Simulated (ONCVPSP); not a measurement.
**Pseudopotential generation for Sn: ONCV, PBE**

Task: generate the file, and judge it by its errors in other configurations, its logarithmic derivatives, its ghosts and its cutoff.

The numbers are computed with ONCVPSP 4.0.1.1 (patched build) (PBE, scalar-relativistic, spin-unpolarised reference atom).

### Step 1. Settings

Typed settings, in words:

```
element                 : tin (Sn, Z = 50)
type                    : optimised norm-conserving Vanderbilt (ONCV)
frozen core             : [Ar] 3d10
valence charge          : 22
reference configuration : 4s2 4p6 4d10 5s2 5p2
partial waves           : 4s+5s: rc 1.10 bohr, ncon 5, nbas 9, qcut 9 1/bohr, 2 projectors; 4p+5p: rc 1.20 bohr, ncon 4, nbas 8, qcut 11.5 1/bohr, 2 projectors; 4d: rc 1.20 bohr, ncon 4, nbas 9, qcut 12 1/bohr, 2 projectors, debl 3.6 Ha
local potential         : polynomial inside 0.85 bohr (lpopt 5, dvloc0 0 Ha)
core correction         : Teter function, fcfact 3, rcfact 1.3
```

The outer shells as boxes (Hund's rule for the drawing; the calculation is spin-unpolarised):

```
[Ar] core
3d [↑↓][↑↓][↑↓][↑↓][↑↓]
4s [↑↓]
4p [↑↓][↑↓][↑↓]
4d [↑↓][↑↓][↑↓][↑↓][↑↓]
5s [↑↓]
5p [↑ ][↑ ][  ]
```

An earlier all-electron run gives the scale for the radii.

All-electron outer shells of the reference configuration (PBE, scalar-relativistic, ld1.x):

```
shell  level (eV)  outermost node (bohr)  outermost maximum (bohr)
   3p     -698.81                   0.14                      0.30
   3d     -473.43                      –                      0.25
   4s     -133.93                   0.40                      0.74
   4p      -89.70                   0.41                      0.79
   4d      -25.84                   0.39                      0.88
   5s      -10.55                   0.98                      2.01
   5p       -3.69                   1.09                      2.55
```

### Step 2. The generation run

Sn.dat reads:

```
# ATOM AND REFERENCE CONFIGURATION
# atsym  z   nc   nv     iexc    psfile
  Sn 50.00    6    5        4      upf
#
#   n    l    f
    1    0    2.00
    2    0    2.00
    2    1    6.00
    3    0    2.00
    3    1    6.00
    3    2   10.00
    4    0    2.00
    4    1    6.00
    4    2   10.00
    5    0    2.00
    5    1    2.00
#
# PSEUDOPOTENTIAL AND OPTIMIZATION
# lmax
    2
#
#   l,   rc,      ep,       ncon, nbas, qcut
    0    1.10    0.00    5    9    9.00
    1    1.20    0.00    4    8   11.50
    2    1.20    0.00    4    9   12.00
#
# LOCAL POTENTIAL
# lloc, lpopt,  rc(5),   dvloc0
    4    5    0.85    0.00
#
# VANDERBILT-KLEINMAN-BYLANDER PROJECTORs
# l, nproj, debl
    0    2    4.00
    1    2    2.70
    2    2    3.60
#
# MODEL CORE CHARGE
# icmod, fcfact, rcfact
    3    3.00    1.30
#
# LOG DERIVATIVE ANALYSIS
# epsh1, epsh2, depsh
   -6.00    5.00    0.04
#
# OUTPUT GRID
# rlmax, drl
    6.00    0.01
#
# TEST CONFIGURATIONS
# ncnf
    4
# nvcnf
#   n    l    f
    5
    4    0    2.00
    4    1    6.00
    4    2   10.00
    5    0    2.00
    5    1    1.00
#
    5
    4    0    2.00
    4    1    6.00
    4    2   10.00
    5    0    2.00
    5    1    0.00
#
    5
    4    0    2.00
    4    1    6.00
    4    2   10.00
    5    0    1.00
    5    1    0.00
#
    5
    4    0    2.00
    4    1    5.00
    4    2   10.00
    5    0    2.00
    5    1    2.00
#
```

Launch:

```console
$ oncvpsp.x < Sn.dat > Sn.out
```

Output in Sn.out (without the consistency checks and plot data):

```text
ONCVPSP  (Optimized Norm-Conservinng Vanderbilt PSeudopotential)
scalar-relativistic version 4.0.1.1, modified

#   n    l    f        energy (Ha)
    1    0    2.00    -1.0662547E+03
    2    0    2.00    -1.6096598E+02
    2    1    6.00    -1.4449653E+02
    3    0    2.00    -3.1062333E+01
    3    1    6.00    -2.5680795E+01
    3    2   10.00    -1.7397997E+01
    4    0    2.00    -4.9218508E+00
    4    1    6.00    -3.2964217E+00
    4    2   10.00    -9.4956597E-01
    5    0    2.00    -3.8767815E-01
    5    1    2.00    -1.3576403E-01

Reference configufation results
  iterations    25
  all-electron total energy (Ha)   -6.17720227D+03

Begin loop to  construct optimized pseudo wave functions
and semi-local pseudopoentials for all angular momenta

Calculating optimized projector #   1

 for l=   0

    Fraction of norm inside rc  0.852295
    Optimizing pswf for qcut=   9.00 a_B^-1,  ecut=  40.48 Ha
    Residual kinetic energy error=  2.27D-03 Ha

    Energy error per electron        Cutoff
         Ha          eV             Ha
         0.01000     0.27211       34.39
         0.00100     0.02721       64.05
         0.00010     0.00272      176.50
         0.00001     0.00027      201.64

Calculating optimized projector #   2

 for l=   0

    Fraction of norm inside rc  0.045704
    Optimizing pswf for qcut=   9.00 a_B^-1,  ecut=  40.48 Ha
    Residual kinetic energy error=  5.95D-04 Ha

    Energy error per electron        Cutoff
         Ha          eV             Ha
         0.01000     0.27211       29.11
         0.00100     0.02721       38.47
         0.00010     0.00272       68.35
         0.00001     0.00027      164.28

Calculating optimized projector #   1

 for l=   1

    Fraction of norm inside rc  0.851766
    Optimizing pswf for qcut=  11.49 a_B^-1,  ecut=  65.99 Ha
    Residual kinetic energy error=  1.90D-06 Ha

    Energy error per electron        Cutoff
         Ha          eV             Ha
         0.01000     0.27211       32.68
         0.00100     0.02721       45.84
         0.00010     0.00272       54.66
         0.00001     0.00027       61.05

Calculating optimized projector #   2

 for l=   1

    Fraction of norm inside rc  0.026942
    Optimizing pswf for qcut=  11.49 a_B^-1,  ecut=  65.99 Ha
    Residual kinetic energy error=  6.23D-07 Ha

    Energy error per electron        Cutoff
         Ha          eV             Ha
         0.01000     0.27211       13.66
         0.00100     0.02721       34.73
         0.00010     0.00272       48.48
         0.00001     0.00027       57.35

   Wellstate for l =  2  n =  6
     eigenvalue =   2.6504
     asymptotic potential =   3.1504
     half-point radius =  3.0390

Calculating optimized projector #   1

 for l=   2

    Fraction of norm inside rc  0.656797
    Optimizing pswf for qcut=  12.01 a_B^-1,  ecut=  72.11 Ha
    Residual kinetic energy error=  2.19D-07 Ha

    Energy error per electron        Cutoff
         Ha          eV             Ha
         0.01000     0.27211       36.10
         0.00100     0.02721       46.10
         0.00010     0.00272       55.00
         0.00001     0.00027       61.96

Calculating optimized projector #   2

 for l=   2

    Fraction of norm inside rc  0.060790
    Optimizing pswf for qcut=  12.01 a_B^-1,  ecut=  72.11 Ha
    Residual kinetic energy error=  2.85D-07 Ha

    Energy error per electron        Cutoff
         Ha          eV             Ha
         0.01000     0.27211       32.67
         0.00100     0.02721       43.78
         0.00010     0.00272       53.62
         0.00001     0.00027       61.68

Construct Vanderbilt / Kleinmman-Bylander projectors

B matrix Hermiticity error, ll=   0
   1   2    8.6562E-04

  Orthonormal projector coefficients  2.7462E+01  3.8913E+00

B matrix Hermiticity error, ll=   1
   1   2    3.8728E-04

  Orthonormal projector coefficients  1.6883E+01  2.5855E+00

B matrix Hermiticity error, ll=   2
   1   2   -5.3978E-04

  Orthonormal projector coefficients  6.7015E+00  9.9021E-01

Model core correction analysis
  based on d2Exc/dn_idn_j

d2excae - all-electron derivatives

   -3.540356D-02   -3.215368D-02   -2.363178D-02   -2.442210D-03
   -1.209593D-03
   -3.215380D-02   -3.032038D-02   -2.383327D-02   -2.851232D-03
   -1.253863D-03
   -2.363196D-02   -2.383336D-02   -2.243287D-02   -6.464455D-03
   -2.778166D-03
   -2.442141D-03   -2.851067D-03   -6.464000D-03   -2.582031D-02
   -2.049518D-02
   -1.209594D-03   -1.253824D-03   -2.777884D-03   -2.049358D-02
   -2.344437D-02

d2excps - pseudofunction derivatives with no core correction

   -3.915063D-02   -3.548466D-02   -2.602639D-02   -2.886697D-03
   -1.421824D-03
   -3.548485D-02   -3.300512D-02   -2.570917D-02   -3.287868D-03
   -1.443612D-03
   -2.602666D-02   -2.570929D-02   -2.367082D-02   -6.717434D-03
   -2.893250D-03
   -2.886659D-03   -3.287722D-03   -6.716982D-03   -2.586835D-02
   -2.052007D-02
   -1.421838D-03   -1.443580D-03   -2.892969D-03   -2.051847D-02
   -2.345594D-02

rms 2nd derivative error    1.607182E-03

rmatch, rhocmatch    0.5414   41.8347

Teter function model core charge with specified parameters

d2excps - pseudofunction derivatives with core correction

   -3.539616D-02   -3.232776D-02   -2.447345D-02   -2.466315D-03
   -1.219240D-03
   -3.232790D-02   -3.036557D-02   -2.444064D-02   -2.927322D-03
   -1.271484D-03
   -2.447365D-02   -2.444072D-02   -2.302392D-02   -6.540258D-03
   -2.809609D-03
   -2.466250D-03   -2.927159D-03   -6.539804D-03   -2.582328D-02
   -2.049791D-02
   -1.219242D-03   -1.271444D-03   -2.809328D-03   -2.049631D-02
   -2.344517D-02

rms 2nd derivative error    3.221008E-04

Pseudoatom total energy -214.173072

Diagnostic tests using Vanderbilt-Kleinman-Bylander pseudopotentials
  1 or more projectors used as specified by nproj input data

   l    rcore       rmatch      e in        delta e   norm test  slope test

   0   1.1032669   1.1367644  -4.9218508  -0.0000228   1.0002636   1.0002777
   0   1.1032669   1.1367644  -0.3876781   0.0000223   1.0001218   1.0001095

   1   1.2068416   1.2434840  -3.2964217  -0.0000146   1.0002329   1.0002557
   1   1.2068416   1.2434840  -0.1357640   0.0000111   1.0001212   1.0001049

   2   1.2068416   1.2434840  -0.9495660  -0.0000007   1.0001647   1.0002012
   2   1.2068416   1.2434840   2.6504340   0.0000710   1.0005145   1.0005145

 Testing for bound ghosts
   n   l    E NL Schr. Eq   E Basis Diag.   E Cutoff

   1   0       -4.921874       -4.921864    287.33
   2   0       -0.387656       -0.178047    287.33

   2   1       -3.296436       -3.296416    208.48
   3   1       -0.135753        0.136431    208.48

   3   2       -0.949567       -0.947296    304.31

 Testing for highly-localized positive-energy ghosts
       l    <radius>/rc     E Basis Diag.   E Cutoff

       0        0.318034        8.663328    287.33  WARNING - GHOST(+)

Test configuration 0

   n   l     f        eae           eps        diff
   1   0  2.0000-1066.25467375
   2   0  2.0000 -160.96597558
   2   1  6.0000 -144.49652697
   3   0  2.0000  -31.06233310
   3   1  6.0000  -25.68079503
   3   2 10.0000  -17.39799707
   4   0  2.0000   -4.92185075   -4.92187359   -2.28D-05
   4   1  6.0000   -3.29642165   -3.29643626   -1.46D-05
   4   2 10.0000   -0.94956597   -0.94956670   -7.30D-07
   5   0  2.0000   -0.38767815   -0.38765581    2.23D-05
   5   1  2.0000   -0.13576403   -0.13575293    1.11D-05

    Total energies and differences
      AE_ref= -6.17720227D+03  AE_tst= -6.17720227D+03  dif=  0.00D+00
      PS_ref= -2.14173072D+02  PS_tst= -2.14173072D+02  dif=  1.14D-13
      PSP excitation error= -1.14D-13

Test configuration 1

   n   l     f        eae           eps        diff
   1   0  2.0000-1066.55068153
   2   0  2.0000 -161.26053810
   2   1  6.0000 -144.79125816
   3   0  2.0000  -31.35649982
   3   1  6.0000  -25.97497354
   3   2 10.0000  -17.69213282
   4   0  2.0000   -5.21546190   -5.21552031   -5.84D-05
   4   1  6.0000   -3.59004514   -3.59008403   -3.89D-05
   4   2 10.0000   -1.24234697   -1.24234204    4.93D-06
   5   0  2.0000   -0.65457098   -0.65454353    2.75D-05
   5   1  1.0000   -0.37688501   -0.37686710    1.79D-05

    Total energies and differences
      AE_ref= -6.17720227D+03  AE_tst= -6.17694963D+03  dif=  2.53D-01
      PS_ref= -2.14173072D+02  PS_tst= -2.13920385D+02  dif=  2.53D-01
      PSP excitation error= -4.48D-05

Test configuration 2

   n   l     f        eae           eps        diff
   1   0  2.0000-1066.90399174
   2   0  2.0000 -161.61071842
   2   1  6.0000 -145.14177741
   3   0  2.0000  -31.70583312
   3   1  6.0000  -26.32432809
   3   2 10.0000  -18.04140377
   4   0  2.0000   -5.56333951   -5.56348894   -1.49D-04
   4   1  6.0000   -3.93780369   -3.93790736   -1.04D-04
   4   2 10.0000   -1.58788824   -1.58788062    7.62D-06
   5   0  2.0000   -0.95884427   -0.95881934    2.49D-05

    Total energies and differences
      AE_ref= -6.17720227D+03  AE_tst= -6.17643687D+03  dif=  7.65D-01
      PS_ref= -2.14173072D+02  PS_tst= -2.13407518D+02  dif=  7.66D-01
      PSP excitation error= -1.50D-04

Test configuration 3

   n   l     f        eae           eps        diff
   1   0  2.0000-1067.35626714
   2   0  2.0000 -162.05694049
   2   1  6.0000 -145.58836272
   3   0  2.0000  -32.15155356
   3   1  6.0000  -26.77004380
   3   2 10.0000  -18.48691268
   4   0  2.0000   -6.00630796   -6.00666259   -3.55D-04
   4   1  6.0000   -4.38002415   -4.38026041   -2.36D-04
   4   2 10.0000   -2.02354475   -2.02353377    1.10D-05
   5   0  1.0000   -1.32156155   -1.32156781   -6.26D-06

    Total energies and differences
      AE_ref= -6.17720227D+03  AE_tst= -6.17529867D+03  dif=  1.90D+00
      PS_ref= -2.14173072D+02  PS_tst= -2.12269114D+02  dif=  1.90D+00
      PSP excitation error= -3.53D-04

Test configuration 4

   n   l     f        eae           eps        diff
   1   0  2.0000-1066.99737308
   2   0  2.0000 -161.66280967
   2   1  6.0000 -145.19797209
   3   0  2.0000  -31.74314522
   3   1  6.0000  -26.36190488
   3   2 10.0000  -18.07856901
   4   0  2.0000   -5.53017154   -5.53129754   -1.13D-03
   4   1  5.0000   -3.88993609   -3.89107155   -1.14D-03
   4   2 10.0000   -1.50045114   -1.50027240    1.79D-04
   5   0  2.0000   -0.74459273   -0.74460964   -1.69D-05
   5   1  2.0000   -0.43666546   -0.43668885   -2.34D-05

    Total energies and differences
      AE_ref= -6.17720227D+03  AE_tst= -6.17361841D+03  dif=  3.58D+00
      PS_ref= -2.14173072D+02  PS_tst= -2.10586446D+02  dif=  3.59D+00
      PSP excitation error= -2.77D-03
```

Wall time 5.8 s (1 thread of Intel Xeon Platinum 8375C at 2.90GHz, shared host).

Partial waves on a coarse radial grid (AE all-electron, PS pseudo):

```csv
r (bohr),4p AE,4p PS,4d AE,4d PS
0.060,0.4428,0.0142,-0.1187,0.0020
0.120,0.0897,0.0567,-0.3816,0.0154
0.180,-0.4417,0.1265,-0.5325,0.0494
0.240,-0.6708,0.2219,-0.5072,0.1092
0.300,-0.5727,0.3397,-0.3471,0.1959
0.360,-0.2788,0.4742,-0.1172,0.3052
0.420,0.0877,0.6184,0.1320,0.4300
0.480,0.4416,0.7629,0.3673,0.5603
0.540,0.7384,0.8981,0.5708,0.6862
0.600,0.9621,1.0147,0.7357,0.7990
0.660,1.1110,1.1049,0.8602,0.8921
0.720,1.1939,1.1639,0.9474,0.9621
0.780,1.2224,1.1897,1.0018,1.0081
0.840,1.2095,1.1840,1.0291,1.0316
0.900,1.1665,1.1506,1.0345,1.0355
0.960,1.1034,1.0954,1.0231,1.0233
1.020,1.0279,1.0248,0.9990,0.9989
1.080,0.9461,0.9452,0.9657,0.9655
1.140,0.8623,0.8621,0.9261,0.9260
1.200,0.7798,0.7796,0.8825,0.8823
1.260,0.7005,0.7003,0.8365,0.8364
1.320,0.6258,0.6257,0.7895,0.7894
1.380,0.5565,0.5564,0.7425,0.7424
1.440,0.4930,0.4929,0.6963,0.6962
1.500,0.4353,0.4352,0.6513,0.6512
1.560,0.3832,0.3831,0.6080,0.6079
```

Densities times 4π (e/bohr³); a dash where the program caps the true core:

```
r (bohr)  pseudo valence  true core  model core
   0.060           1.032          –       122.6
   0.180           5.181          –       101.9
   0.300            15.4          –       69.92
   0.420           29.56        194       38.99
   0.540           40.47      42.75        17.2
   0.660           42.62       8.48       5.706
   0.780           36.38       1.62       1.289
   0.900            26.5     0.3061      0.1528
   1.020           17.48    0.05817    0.002276
   1.140           11.02    0.01126    0.002371
   1.260           6.903   0.002218    0.001371
   1.380           4.393  0.0004432   3.179e-05
   1.500           2.884  9.014e-05   0.0001015
```

### Step 3. The configuration tests of the same run

Excitation and ionisation energies from 4s2 4p6 4d10 5s2 5p2, with the error of the potential.

| valence configuration | charge | ΔE all-electron (eV) | error AE − PS (meV) |
| --- | --- | --- | --- |
| 4s2 4p6 4d10 5s2 5p1 | +1 | 6.875 | -1.2 |
| 4s2 4p6 4d10 5s2 5p0 | +2 | 20.828 | -4.1 |
| 4s2 4p6 4d10 5s1 5p0 | +3 | 51.800 | -9.6 |
| 4s2 4p5 4d10 5s2 5p2 | +1 | 97.522 | -75 |

### Step 4. Does it scatter like the atom?

Taken from the files of the generation run. The phase is arctan(r·R′/R) of the radial function R, unwrapped, with energies in Ha. A pole is an energy at which the radial function vanishes at the test radius. The pseudo phase is shifted by a multiple of π to meet the all-electron one at the reference energy. Levels narrower than the energy grid can be missing from the poles. The last column is the largest difference on the grid between −0.5 and +0.5 Ha.

| channel | radius (bohr) | reference (Ha) | poles AE | poles PS | window around the reference with phases within 0.05 rad (Ha) | largest difference near zero (rad) |
| --- | --- | --- | --- | --- | --- | --- |
| s | 1.12 | -0.39 | -2.70 | -2.70 | the whole range | 0.000 |
| p | 1.22 | -0.14 | -1.61 | -1.61 | the whole range | 0.000 |
| d | 1.22 | -0.95 | 1.47 | 1.47 | the whole range | 0.000 |

Phases (rad) along the scan:

| E (Ha) | p AE | p PS | d AE | d PS |
| --- | --- | --- | --- | --- |
| -5.96 | 0.860 | 0.860 | 1.180 | 1.180 |
| -5.40 | 0.590 | 0.590 | 1.137 | 1.136 |
| -4.84 | 0.059 | 0.059 | 1.078 | 1.078 |
| -4.28 | -0.638 | -0.638 | 0.994 | 0.994 |
| -3.72 | -1.082 | -1.082 | 0.864 | 0.864 |
| -3.16 | -1.308 | -1.308 | 0.646 | 0.645 |
| -2.60 | -1.437 | -1.437 | 0.256 | 0.256 |
| -2.04 | -1.522 | -1.522 | -0.325 | -0.325 |
| -1.48 | -1.584 | -1.584 | -0.833 | -0.833 |
| -0.92 | -1.635 | -1.635 | -1.134 | -1.134 |
| -0.36 | -1.680 | -1.680 | -1.308 | -1.308 |
| 0.20 | -1.723 | -1.723 | -1.418 | -1.418 |
| 0.76 | -1.766 | -1.766 | -1.496 | -1.496 |
| 1.32 | -1.814 | -1.814 | -1.556 | -1.556 |
| 1.88 | -1.870 | -1.870 | -1.607 | -1.607 |
| 2.44 | -1.940 | -1.940 | -1.652 | -1.652 |
| 3.00 | -2.032 | -2.033 | -1.697 | -1.697 |
| 3.56 | -2.166 | -2.167 | -1.743 | -1.743 |
| 4.12 | -2.371 | -2.376 | -1.795 | -1.795 |
| 4.68 | -2.698 | -2.709 | -1.857 | -1.857 |

### Step 5. Plane-wave cutoff and ghosts

Read off the output, the cutoffs (Ha) at which the residual kinetic energy of the hardest occupied pseudo-wave falls to 1 and 0.1 mHa per electron: 64 Ha and 176 Ha.

The program's own ghost test: no bound ghost flagged; GHOST(+) flagged for s at 235.7 eV.

Cutoff (Ha) at which the first wave of each channel reaches a given error (Ha per electron):

```csv
error,s,p,d
1.0e-02,34.4,32.7,36.1
3.2e-03,39.0,40.3,41.5
1.0e-03,64.1,45.8,46.1
3.2e-04,153.8,50.8,50.9
1.0e-04,176.5,54.7,55.0
3.2e-05,190.8,57.9,58.6
1.0e-05,201.6,61.1,62.0
```

### Step 6. What came out

```
                                                quantity                              value
  cutoffs for 1 and 0.1 mHa per electron, occupied waves                   64 Ha and 176 Ha
                                            bound ghosts                         none found
                                          GHOST(+) flags                        s at 236 eV
                            largest test error (AE − PS)  -75 meV, for 4s2 4p5 4d10 5s2 5p2
largest phase difference near zero energy, channels read                          0.000 rad
 rms error of d²Exc/dn², without and with the model core                  1.61 and 0.32 mHa
```

The worst unpolarised test, 4s2 4p5 4d10 5s2 5p2, is off by 75 meV on 97.5 eV; by total energies transferability rates as fair. That test lies far up in energy; among those under 40 eV, nearer to bonding, the largest error is 4.1 meV. The potential is hard: the looser tolerance needs 64 Ha. The tighter tolerance needs 176 Ha, and converged work needs a cutoff nearer that. At the looser tolerance the 4s wave is the slowest; 4d needs 46 Ha. The program's ghost test flags no bound state. Near zero energy the phases of the channels with partial waves agree within 0.001 rad. The program also flags highly localised states, GHOST(+) (s). All of this concerns the isolated atom, not yet a solid.
